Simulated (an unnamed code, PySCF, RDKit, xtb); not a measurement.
# Which structure has the formula CH5AlSe+?, part 2 of 2

Given the formula CH5AlSe+ (charge +1, odd number of electrons) and nothing else, which arrangement of the atoms is the most stable in the gas at 600 K, and what are its properties?

xtb, the unnamed code and PySCF; isolated molecules. The steps go on from the part before.

## (12) c134b at MP2/def2-TZVPP

The input, input.yaml:

```yaml
crystal:
  periodic: [false, false, false]
  atoms:
    - {symbol: C, position_ang: [-1.721202, 0.642298, 0.996190]}
    - {symbol: Al, position_ang: [-0.177572, -0.187937, 0.142663]}
    - {symbol: Se, position_ang: [-0.064380, -2.681690, 1.099642]}
    - {symbol: H, position_ang: [-2.624592, 0.054293, 0.778165]}
    - {symbol: H, position_ang: [-1.871042, 1.665233, 0.629666]}
    - {symbol: H, position_ang: [-1.576139, 0.678264, 2.085557]}
    - {symbol: H, position_ang: [0.103684, -2.280468, 2.512963]}
    - {symbol: H, position_ang: [1.387986, -2.866860, 0.902981]}
basis:
  gaussian:
    orbitals: def2-TZVPP
total_charge: 1
magnetization:
  spin_polarized: true
  initial_magnetization: 1
correlation:
  method: mp2
  frozen_orbitals: {Se: 9, C: 1, H: 0, Al: 5}
```

Launch:

```console
$ dft run input.yaml --threads 2 --pin off --max-ram 4350MiB --events-out events.jsonl --progress --plain --runs-dir runs
```

Log (excerpt; [...] marks lines left out):

```text
Warning: RAYON_NUM_THREADS=2 ignored (pool sized by the plan → 2); use --threads N
Functional definition: HF
  name "HF"
[...]
1136 factors; integrals over basis functions are off by at most 1.2e-3 eV
[...]
mean field -72989.49050384 eV, -2682.3143019624 hartree, gradient 4.1e-6 eV, S^2 0.759879; 0 other end points of the search recorded, 0 dependent functions left out
15 core orbitals not correlated: weight in the atoms' cores, before any rotation towards them, 1.000 or more for the frozen orbitals, at most 0.000 for the correlated occupied ones
reference -72989.49050384 eV, -2682.3143019624 hartree; 14, 13 occupied and 162, 163 virtual orbitals, 1136 factors
second order -13.76346143 eV of doubles, -0.00000000 eV of singles
Total energy: -73003.25396526 eV, -2682.8200998407 hartree
```

It took 4.8 s on 2 threads of Arm Neoverse V1, shared host.

## (13) c210 at CCSD(T)/def2-SVP

The input, input.yaml:

```yaml
crystal:
  periodic: [false, false, false]
  atoms:
    - {symbol: C, position_ang: [-0.615074, 0.874879, -0.429019]}
    - {symbol: Al, position_ang: [-0.298728, -1.405763, -0.798928]}
    - {symbol: Se, position_ang: [0.902402, -1.664089, -2.705694]}
    - {symbol: H, position_ang: [-1.045058, -1.999838, 0.430916]}
    - {symbol: H, position_ang: [-1.230281, 0.388956, -1.217622]}
    - {symbol: H, position_ang: [-0.375190, 1.849049, -0.871453]}
    - {symbol: H, position_ang: [0.388128, 0.449474, -0.207337]}
    - {symbol: H, position_ang: [-1.193910, 0.978072, 0.492069]}
basis:
  gaussian: {orbitals: def2-SVP}
total_charge: 1
magnetization: {spin_polarized: true, initial_magnetization: 1}
correlation: {method: ccsd_t, frozen_orbitals: {Se: 9, C: 1, H: 0, Al: 5}}
scf: {omitted_lower_state_checks: [cluster_reference]}
```

Launch:

```console
$ dft run input.yaml --threads 2 --pin off --max-ram 4350MiB --events-out events.jsonl --progress --plain --runs-dir runs
```

Log (excerpt; [...] marks lines left out):

```text
Warning: RAYON_NUM_THREADS=2 ignored (pool sized by the plan → 2); use --threads N
[... 2 set-up lines as earlier in the session ...]
[...]
871 factors; integrals over basis functions are off by at most 1.4e-3 eV
[...]
mean field -72978.15878138 eV, -2681.8978688429 hartree, gradient 2.9e-6 eV, S^2 0.758523; 4 other end points of the search recorded, 0 dependent functions left out
15 core orbitals not correlated: weight in the atoms' cores, before any rotation towards them, 1.000 or more for the frozen orbitals, at most 0.000 for the correlated occupied ones
reference -72978.15878138 eV, -2681.8978688429 hartree; 14, 13 occupied and 60, 61 virtual orbitals, 871 factors
second order -11.41072309 eV of doubles, -0.00000000 eV of singles
cycle   1  -12.01681500 eV  change   -6.1e-1 eV  update   7.8e-2
[...]
cycle  11  -12.42091722 eV  change   -2.1e-5 eV  update   2.7e-5
perturbative correction -0.31691959 eV, -0.0116465802 hartree
Total energy: -72990.89661819 eV, -2682.3659757117 hartree
Checks for a lower state left out: cluster_reference
```

Run time: 14 s. Hardware: 2 threads of Arm Neoverse V1, shared host; peak memory 0.54 GiB.

## (14) The ranking

Energies in kcal/mol from c134b; G adds the thermal terms to the CCSD(T)/def2-SVP + MP2/def2-TZVPP - MP2/def2-SVP energy.

```
label            SMILES     spin  PBE0-D3(BJ)/pcseg-1  HF/def2-SVP  MP2/def2-SVP  CCSD(T)/def2-SVP + MP2/def2-TZVPP - MP2/def2-SVP    G  share at equilibrium     T1
c134b  [CH3][Al][SeH2+]  doublet                  0.0          0.0           0.0                                               0.0  0.0                86.4 %  0.011
 c210  [CH4][AlH][Se] ‡  doublet                  1.1         -6.8          -1.5                                              -2.1  2.2                13.6 %  0.011
```

‡ marks the bonded skeleton alone, with all bonds drawn single: no Lewis structure was assigned that passes a check against the bond lengths.

Lowest found: c134b, `[CH3][Al][SeH2+]`, a doublet of point group C1. Bond lengths: C1–Al2 1.950 Å, Al2–Se3 2.673 Å, C1–H4 1.100 Å, C1–H5 1.097 Å, C1–H6 1.100 Å, Se3–H7 1.479 Å, Se3–H8 1.477 Å. Angles: C1–Al2–Se3 105.9°, Al2–C1–H4 109.6°, Al2–C1–H5 111.0°, Al2–C1–H6 110.1°, Al2–Se3–H7 95.4°, Al2–Se3–H8 96.4°, H4–C1–H5 108.7°, H4–C1–H6 108.8°, H5–C1–H6 108.6°, H7–Se3–H8 92.8°.

```xyz
8

C    -1.7212    0.6423    0.9962
Al   -0.1776   -0.1879    0.1427
Se   -0.0644   -2.6817    1.0996
H    -2.6246    0.0543    0.7782
H    -1.8710    1.6652    0.6297
H    -1.5761    0.6783    2.0856
H     0.1037   -2.2805    2.5130
H     1.3880   -2.8669    0.9030
```

## (15) Density, orbitals and dipole (PBE0/def2-TZVPD)

The input, input.yaml:

```yaml
crystal:
  periodic: [false, false, false]
  atoms:
    - symbol: C
      position_ang: [-1.721202, 0.642298, 0.996190]
    - symbol: Al
      position_ang: [-0.177572, -0.187937, 0.142663]
    - symbol: Se
      position_ang: [-0.064380, -2.681690, 1.099642]
    - symbol: H
      position_ang: [-2.624592, 0.054293, 0.778165]
    - symbol: H
      position_ang: [-1.871042, 1.665233, 0.629666]
    - symbol: H
      position_ang: [-1.576139, 0.678264, 2.085557]
    - symbol: H
      position_ang: [0.103684, -2.280468, 2.512963]
    - symbol: H
      position_ang: [1.387986, -2.866860, 0.902981]
basis:
  gaussian:
    orbitals: def2-TZVPD
total_charge: 1
magnetization:
  spin_polarized: true
  initial_magnetization: 1
hamiltonian:
  xc: {name: PBE0}
output: {forces: true, orbitals: {seedname: orbitals}}
```

Launch:

```console
$ dft run input.yaml --threads 2 --pin off --max-ram 4350MiB --events-out events.jsonl --progress --plain --runs-dir runs
```

Log (excerpt; [...] marks lines left out):

```text
Warning: RAYON_NUM_THREADS=2 ignored (pool sized by the plan → 2); use --threads N
[... 2 set-up lines as earlier in the session ...]
[...]
1176 factors; their error is unknown
[...]
mean field -73045.94206915 eV, -2684.3888587236 hartree, gradient 1.6e-5 eV, S^2 0.753486; 0 other end points of the search recorded, 0 dependent functions left out
[...]
reference -73045.94210306 eV, -2684.3888599697 hartree; 29, 28 occupied and 153, 154 virtual orbitals, 1176 factors
[...]
Atom 3 at    -2.624592     0.054293     0.778165 Å, force     0.148856     0.055338     0.016555 eV/Å
Atom 4 at    -1.871042     1.665233     0.629666 Å, force     0.049136    -0.161524     0.035747 eV/Å
Atom 5 at    -1.576139     0.678264     2.085557 Å, force     0.012396    -0.029635    -0.158202 eV/Å
Atom 6 at     0.103684    -2.280468     2.512963 Å, force     0.008603    -0.019572    -0.110096 eV/Å
Atom 7 at     1.387986    -2.866860     0.902981 Å, force    -0.102980     0.030128     0.029704 eV/Å
Dipole moment:     0.207130     0.436563    -0.087693 e Å
```

Wall time 8.4 s (2 threads of Arm Neoverse V1, shared host); peak memory 0.56 GiB.

## (16) Frequencies after a tight-binding relaxation (GFN2-xTB)

The input, start.xyz:

```xyz
8
c134b
C     -1.721202     0.642298     0.996190
Al    -0.177572    -0.187937     0.142663
Se    -0.064380    -2.681690     1.099642
H     -2.624592     0.054293     0.778165
H     -1.871042     1.665233     0.629666
H     -1.576139     0.678264     2.085557
H      0.103684    -2.280468     2.512963
H      1.387986    -2.866860     0.902981
```

Launch:

```console
$ xtb start.xyz --gfn 2 --ohess tight --chrg 1 --uhf 1
```

Log (excerpt; [...] marks lines left out):

```text
[...]
         ::                     SUMMARY                     ::
         :::::::::::::::::::::::::::::::::::::::::::::::::::::
         :: total energy              -8.423890616148 Eh    ::
         :: gradient norm              0.000121055481 Eh/a0 ::
         :: HOMO-LUMO gap              2.317031523051 eV    ::
         ::.................................................::
         :: SCC energy                -8.493057616143 Eh    ::
         :: -> isotropic ES            0.098005166624 Eh    ::
         :: -> anisotropic ES         -0.015265490348 Eh    ::
         :: -> anisotropic XC         -0.006724865367 Eh    ::
         :: -> dispersion             -0.003194106047 Eh    ::
         :: repulsion energy           0.069166999995 Eh    ::
         :: add. restraining           0.000000000000 Eh    ::
         :: total charge               1.000000000000 e     ::
         :::::::::::::::::::::::::::::::::::::::::::::::::::::
[...]
          | TOTAL ENERGY               -8.423890616147 Eh   |
          | TOTAL ENTHALPY             -8.369831646905 Eh   |
          | TOTAL FREE ENERGY          -8.410321440629 Eh   |
          | GRADIENT NORM               0.000121060917 Eh/α |
[...]
```

## (17) Electronic excitations (TD-B3LYP/def2-SVPD)

The input, calc.py:

```python
# [CH3][Al][SeH2+]
from pyscf import gto, dft, tdscf

system = gto.Mole()
system.atom = '''
C     -1.721202     0.642298     0.996190
Al    -0.177572    -0.187937     0.142663
Se    -0.064380    -2.681690     1.099642
H     -2.624592     0.054293     0.778165
H     -1.871042     1.665233     0.629666
H     -1.576139     0.678264     2.085557
H      0.103684    -2.280468     2.512963
H      1.387986    -2.866860     0.902981
'''
system.charge = 1
system.spin = 1
system.max_memory = 3100
system.verbose = 3
system.basis = 'def2-svpd'
system.build()

mf = dft.UKS(system)
mf.xc = 'b3lyp'
mf = mf.density_fit(auxbasis='def2-universal-jkfit')
mf.grids.level = 2
mf.max_cycle = 100
mf.kernel()
if not mf.converged:
    mf = mf.newton().run(mf.mo_coeff, mf.mo_occ)

energy = mf.e_tot
print(f'total energy: {energy:.8f} hartree')

td = mf.TDA()
td.nstates = 5
td.kernel()
td.analyze()
roots = td.e * 27.211386
osc = td.oscillator_strength()
print('state   eV      nm      f')
for i, (w, f) in enumerate(zip(roots, osc), 1):
    print('%3d %9.4f %8.1f %9.5f' % (i, w, 1239.842 / w, f))
```

Launch:

```console
$ OMP_NUM_THREADS=2 python calc.py
```

Log:

```text
WARN: HOMO -0.178106600376504 >= LUMO -0.178106600376504

converged SCF energy = -2684.47945687061  <S^2> = 0.75285714  2S+1 = 2.0028551
total energy: -2684.47945687 hartree
Excitation energies (eV)
[2.74012569 3.79823005 4.21744628 4.51597651 4.78028036]

** Excitation energies and oscillator strengths **
state   eV      nm      f
  1    2.7401    452.5   0.02628
  2    3.7982    326.4   0.05035
  3    4.2174    294.0   0.01779
  4    4.5160    274.5   0.11648
  5    4.7803    259.4   0.02017
```

The roots found:

| excited state | energy (eV) | strength |
| --- | --- | --- |
| 1 | 2.740 | 0.0263 |
| 2 | 3.798 | 0.0503 |
| 3 | 4.217 | 0.0178 |
| 4 | 4.516 | 0.1165 |
| 5 | 4.780 | 0.0202 |

## (18) One electron fewer at the same geometry (PBE0/def2-TZVPD)

The input, input.yaml:

```yaml
crystal:
  periodic: [false, false, false]
  atoms:
    - {symbol: C, position_ang: [-1.721202, 0.642298, 0.996190]}
    - {symbol: Al, position_ang: [-0.177572, -0.187937, 0.142663]}
    - {symbol: Se, position_ang: [-0.064380, -2.681690, 1.099642]}
    - {symbol: H, position_ang: [-2.624592, 0.054293, 0.778165]}
    - {symbol: H, position_ang: [-1.871042, 1.665233, 0.629666]}
    - {symbol: H, position_ang: [-1.576139, 0.678264, 2.085557]}
    - {symbol: H, position_ang: [0.103684, -2.280468, 2.512963]}
    - {symbol: H, position_ang: [1.387986, -2.866860, 0.902981]}
basis:
  gaussian:
    orbitals: def2-TZVPD
total_charge: 2
hamiltonian:
  xc: pbe0
```

Launch:

```console
$ dft run input.yaml --threads 2 --pin off --max-ram 4350MiB --events-out events.jsonl --progress --plain --runs-dir runs
```

Log (excerpt; [...] marks lines left out):

```text
Warning: RAYON_NUM_THREADS=2 ignored (pool sized by the plan → 2); use --threads N
[... 2 set-up lines as earlier in the session ...]
[...]
1176 factors; their error is unknown
[...]
mean field -73032.79105086 eV, -2683.9055677153 hartree, gradient 2.3e-5 eV, S^2 0.000000; 0 other end points of the search recorded, 0 dependent functions left out
reference -73032.79108477 eV, -2683.9055689617 hartree; 28, 28 occupied and 154, 154 virtual orbitals, 1176 factors
Total energy: -73032.79108477 eV, -2683.9055689617 hartree
```

Run time: 3.6 s. Hardware: 2 threads of Arm Neoverse V1, shared host.

Difference from the parent: 13.15 eV. Only this spin of the product was run; a higher spin can lie lower.

## (19) One electron more at the same geometry (PBE0/def2-TZVPD)

input.yaml: that of step 18 with these lines changed.

```diff
@@ -12,6 +12,4 @@
 basis:
-  gaussian:
-    orbitals: def2-TZVPD
-total_charge: 2
-hamiltonian:
-  xc: pbe0
+  gaussian: {orbitals: def2-TZVPD}
+hamiltonian: {xc: {name: PBE0}}
+scf: {lower_state_search: "off"}
```

Launch:

```console
$ dft run input.yaml --threads 2 --pin off --max-ram 4350MiB --events-out events.jsonl --progress --plain --runs-dir runs
```

Log (excerpt; [...] marks lines left out):

```text
Warning: RAYON_NUM_THREADS=2 ignored (pool sized by the plan → 2); use --threads N
[... 2 set-up lines as earlier in the session ...]
[...]
1176 factors; their error is unknown
[...]
mean field -73052.10667678 eV, -2684.6154038752 hartree, gradient 5.6e-6 eV, S^2 0.000000; 0 other end points of the search recorded, 0 dependent functions left out
reference -73052.10672915 eV, -2684.6154057999 hartree; 29, 29 occupied and 153, 153 virtual orbitals, 1176 factors
Total energy: -73052.10672915 eV, -2684.6154057999 hartree
Checks for a lower state left out: stability, starts, cluster_reference, orbital_swaps, neighbouring_geometries, increment
```

Wall time 2.1 s (2 threads of Arm Neoverse V1, shared host).

Parent less the species with the added electron: 6.16 eV.

## (20) The quartet at the same geometry (PBE0/def2-TZVPD)

input.yaml: that of step 19 with these lines changed.

```diff
@@ -12,4 +12,9 @@
 basis:
-  gaussian: {orbitals: def2-TZVPD}
-hamiltonian: {xc: {name: PBE0}}
-scf: {lower_state_search: "off"}
+  gaussian:
+    orbitals: def2-TZVPD
+total_charge: 1
+magnetization:
+  spin_polarized: true
+  initial_magnetization: 3
+hamiltonian:
+  xc: {name: PBE0}
```

Launch:

```console
$ dft run input.yaml --threads 2 --pin off --max-ram 4350MiB --events-out events.jsonl --progress --plain --runs-dir runs
```

Log (excerpt; [...] marks lines left out):

```text
Warning: RAYON_NUM_THREADS=2 ignored (pool sized by the plan → 2); use --threads N
[... 2 set-up lines as earlier in the session ...]
[...]
1176 factors; their error is unknown
[...]
mean field -73041.14893587 eV, -2684.2127143241 hartree, gradient 3.7e-5 eV, S^2 3.757715; 2 other end points of the search recorded, 0 dependent functions left out
reference -73041.14897165 eV, -2684.2127156392 hartree; 30, 27 occupied and 152, 155 virtual orbitals, 1176 factors
Total energy: -73041.14897165 eV, -2684.2127156392 hartree
```

Run time: 9.6 s. Hardware: 2 threads of Arm Neoverse V1, shared host; peak memory 0.56 GiB.

It lies 4.79 eV above the doublet.

## (21) Stability of the SCF solution (PBE0/def2-SVP)

The input, job.py:

```python
# [CH3][Al][SeH2+]
from pyscf import gto, dft

mol = gto.Mole()
mol.atom = '''
C       -1.721202       0.642298       0.996190
Al      -0.177572      -0.187937       0.142663
Se      -0.064380      -2.681690       1.099642
H       -2.624592       0.054293       0.778165
H       -1.871042       1.665233       0.629666
H       -1.576139       0.678264       2.085557
H        0.103684      -2.280468       2.512963
H        1.387986      -2.866860       0.902981
'''
mol.spin = 1
mol.charge = 1
mol.verbose = 3
mol.max_memory = 3100
mol.basis = 'def2-svp'
mol.build()

mf = dft.UKS(mol, xc='pbe0')
mf = mf.density_fit(auxbasis='def2-universal-jkfit')
mf.grids.level = 3
mf.max_cycle = 100
mf.kernel()
if not mf.converged:
    mf = mf.newton().run(mf.mo_coeff, mf.mo_occ)

etot = mf.e_tot
print('Final energy', etot)
mo_i, mo_e, stable_i, stable_e = mf.stability(internal=True, external=True, return_status=True)
print('stable: internal', stable_i, 'external', stable_e)
```

Launch:

```console
$ OMP_NUM_THREADS=2 python job.py
```

Log:

```text
WARN: HOMO -0.177116448430421 >= LUMO -0.177116448430419

converged SCF energy = -2683.96514056296  <S^2> = 0.75305268  2S+1 = 2.0030503
Final energy -2683.9651405629584
<class 'pyscf.df.df_jk.DFUKS'> wavefunction is stable in the internal stability analysis
<class 'pyscf.df.df_jk.DFUKS'> wavefunction is stable in the real -> complex stability analysis
<class 'pyscf.df.df_jk.DFUKS'> wavefunction has an UHF/UKS -> GHF/GKS instability
stable: internal True external False
```

The stability test raises a flag; for an open shell a flag towards a general spinor solution can be the free rotation of the spin.

## (22) Summary of results

This closing draws on all 2 parts.

| quantity | value |
| --- | --- |
| lowest structure found | [CH3][Al][SeH2+], doublet, C1 |
| next finalist | [CH4][AlH][Se] ‡, doublet, 2.2 kcal/mol higher in G |
| share at equilibrium, among the finalists | 86.4 % |
| funnel | 22 starts, 12 minima at GFN2-xTB, 4 screening runs, 2 rescued, 4 relaxed, 2 ranked |
| harmonic wavenumbers, lowest and highest (PBE0-D3(BJ)/pcseg-1) | 72 and 3178 cm⁻¹ |
| rotational constants, same geometry | 0.4817, 0.06517, 0.05886 cm⁻¹ |
| HOMO energy (highest over α and β) (PBE0/def2-TZVPD) | -11.11 eV |
| LUMO energy (lowest over α and β) (PBE0/def2-TZVPD) | -7.88 eV |
| lowest excitation (TD-B3LYP/def2-SVPD) | 2.74 eV (f = 0.026) |
| strongest of the states computed, same level | 4.52 eV (f = 0.116) |
| vertical ionisation energy (to the singlet ion of charge +2) | 13.15 eV |
| vertical recombination energy (electron added) | 6.16 eV |
| vertical quartet less doublet | +4.79 eV |

What this shows: The lowest structure found is `[CH3][Al][SeH2+]`. The margin, 2.2 kcal/mol, is modest. The thermal terms turn the order: in electronic energy alone `[CH4][AlH][Se]` ‡ is lowest. PBE0-D3(BJ)/pcseg-1 already puts its bonding pattern lowest among the structures in one piece; HF/def2-SVP and MP2/def2-SVP favour the doublet [CH4][AlH][Se] ‡. The stability test raises a flag; for an open shell a flag towards a general spinor solution can be the free rotation of the spin. Lowest found is not proven lowest: the search is finite, and each finalist counts with one conformer. Patterns outside the rules of the enumeration were met only by chance.

‡ marks the bonded skeleton alone, with all bonds drawn single: no Lewis structure was assigned that passes a check against the bond lengths.
